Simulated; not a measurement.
**ClHOSi: interaction energy of a dimer with the counterpoise correction, by script**

How strongly do two molecules of ClHOSi bind, and how much of that is basis error? The task is the interaction energy of a dimer with the counterpoise correction, for ClHOSi. SMILES: O[Si]Cl.

All numbers are computed with an electronic-structure code, driven from Python. Level of theory: Hartree-Fock/cc-pVDZ.

## Step 1: Starting point

Bond lengths: O1–Si2 1.605 Å, Si2–Cl3 2.021 Å, O1–H4 1.027 Å. Angles: O1–Si2–Cl3 101.3°, Si2–O1–H4 117.7°.

The script holds or builds the structure itself.

## Step 2: The script

The input, dimer_clhosi.py:

```python
"""Binding of a ClHOSi dimer at a trial geometry."""

import dft

FIRST = [
    ("O", (-0.9311, 0.428, -0.2891)),
    ("Si", (-0.4264, -0.7681, 0.654)),
    ("Cl", (1.5753, -0.6532, 0.4012)),
    ("H", (-0.2179, 0.9931, -0.766)),
]
SECOND = [
    ("O", (3.0419, -3.071, 2.2847)),
    ("Si", (2.9022, -2.2442, 3.6528)),
    ("Cl", (1.1063, -2.8861, 4.3211)),
    ("H", (2.2907, -3.73, 2.0466)),
]

def energy(atoms, ghosts=()):
    molecule = dft.Crystal.molecule()
    for symbol, xyz in atoms:
        molecule = molecule.atom(symbol, xyz)
    calc = (
        molecule.calculation()
        .basis(gaussian="cc-pVDZ")
        .functional("HF")
    )
    deck = calc.input()
    if ghosts:
        deck = deck.set(dft.key.basis.gaussian.ghost_atoms, [{"symbol": s, "position_ang": list(xyz)} for s, xyz in ghosts])
    return dft.Session.from_dict(deck).plan().execute().report["free_energy_ev"]


def main() -> None:
    # monomers in their own basis and in the basis of the dimer
    both = energy(FIRST + SECOND)
    alone = energy(FIRST) + energy(SECOND)
    ghosted = energy(FIRST, SECOND) + energy(SECOND, FIRST)
    print(f"dimer {both:.6f} eV")
    print(f"interaction, uncorrected   {(both - alone):8.3f} eV")
    print(f"interaction, counterpoise  {(both - ghosted):8.3f} eV")
    print(f"basis-set superposition    {(alone - ghosted):8.3f} eV")


if __name__ == "__main__":
    main()
```

## Step 3: The input behind the calls

The engine receives this input (first run):

```yaml
crystal:
  periodic: [false, false, false]
  atoms:
    - { symbol: O, position_ang: [-0.9311, 0.428, -0.2891] }
    - { symbol: Si, position_ang: [-0.4264, -0.7681, 0.654] }
    - { symbol: Cl, position_ang: [1.5753, -0.6532, 0.4012] }
    - { symbol: H, position_ang: [-0.2179, 0.9931, -0.766] }
    - { symbol: O, position_ang: [3.0419, -3.071, 2.2847] }
    - { symbol: Si, position_ang: [2.9022, -2.2442, 3.6528] }
    - { symbol: Cl, position_ang: [1.1063, -2.8861, 4.3211] }
    - { symbol: H, position_ang: [2.2907, -3.73, 2.0466] }
basis:
  gaussian:
    orbitals: cc-pVDZ
hamiltonian:
  xc: hf
```

## Step 4: Running it

The run is started by

```bash
$ python dimer_clhosi.py
```

Output:

```text
dimer -44840.889659 eV
interaction, uncorrected      0.036 eV
interaction, counterpoise     0.069 eV
basis-set superposition       0.033 eV
```

Wall time 4.7 s (1 thread of Arm Neoverse V2, shared host); peak memory 0.29 GiB.

## Step 5: Inputs of later runs

The engine's inputs for some of the other runs:

Run 2, against run 1:

```diff
@@ -8,4 +7,0 @@
-    - { symbol: O, position_ang: [3.0419, -3.071, 2.2847] }
-    - { symbol: Si, position_ang: [2.9022, -2.2442, 3.6528] }
-    - { symbol: Cl, position_ang: [1.1063, -2.8861, 4.3211] }
-    - { symbol: H, position_ang: [2.2907, -3.73, 2.0466] }
```

Run 4, against run 1:

```diff
@@ -8,4 +7,0 @@
-    - { symbol: O, position_ang: [3.0419, -3.071, 2.2847] }
-    - { symbol: Si, position_ang: [2.9022, -2.2442, 3.6528] }
-    - { symbol: Cl, position_ang: [1.1063, -2.8861, 4.3211] }
-    - { symbol: H, position_ang: [2.2907, -3.73, 2.0466] }
@@ -14,0 +11,5 @@
+    ghost_atoms:
+      - { symbol: O, position_ang: [3.0419, -3.071, 2.2847] }
+      - { symbol: Si, position_ang: [2.9022, -2.2442, 3.6528] }
+      - { symbol: Cl, position_ang: [1.1063, -2.8861, 4.3211] }
+      - { symbol: H, position_ang: [2.2907, -3.73, 2.0466] }
```

Run 5, against run 1:

```diff
@@ -4,4 +3,0 @@
-    - { symbol: O, position_ang: [-0.9311, 0.428, -0.2891] }
-    - { symbol: Si, position_ang: [-0.4264, -0.7681, 0.654] }
-    - { symbol: Cl, position_ang: [1.5753, -0.6532, 0.4012] }
-    - { symbol: H, position_ang: [-0.2179, 0.9931, -0.766] }
@@ -14,0 +11,5 @@
+    ghost_atoms:
+      - { symbol: O, position_ang: [-0.9311, 0.428, -0.2891] }
+      - { symbol: Si, position_ang: [-0.4264, -0.7681, 0.654] }
+      - { symbol: Cl, position_ang: [1.5753, -0.6532, 0.4012] }
+      - { symbol: H, position_ang: [-0.2179, 0.9931, -0.766] }
```

## Step 6: The engine's runs

The 5 runs, in the order started:

```csv
run,system,ghost atoms,energy (eV),SCF cycles,CPU time (s)
1,Cl2H2O2Si2,not set,-44840.8897,13,1.9
2,ClHOSi,not set,-22420.4626,11,0.32
3,ClHOSi,not set,-22420.4628,11,0.32
4,ClHOSi,a list of 4,-22420.4733,11,0.87
5,ClHOSi,a list of 4,-22420.4852,11,0.88
```

Totals carry meaning only in balanced differences at one level of theory.

## Step 7: Results

| quantity | value |
| --- | --- |
| interaction energy, uncorrected | 0.036 eV |
| interaction energy, counterpoise | 0.069 eV |
| runs compared | 5 |

In words: The pair is unbound at this geometry and level. Uncorrected it is 0.036 eV, with the counterpoise correction 0.069 eV; the difference, 0.03 eV, is the superposition error. The pose is repulsive. The dimer is a generated trial pose of unrelaxed monomers, not a minimum, so the figure is no binding energy, and the basis set is small. This level lacks the dispersion part of the attraction (electrostatics and induction are there), which can decide the sign where the interaction is weak.
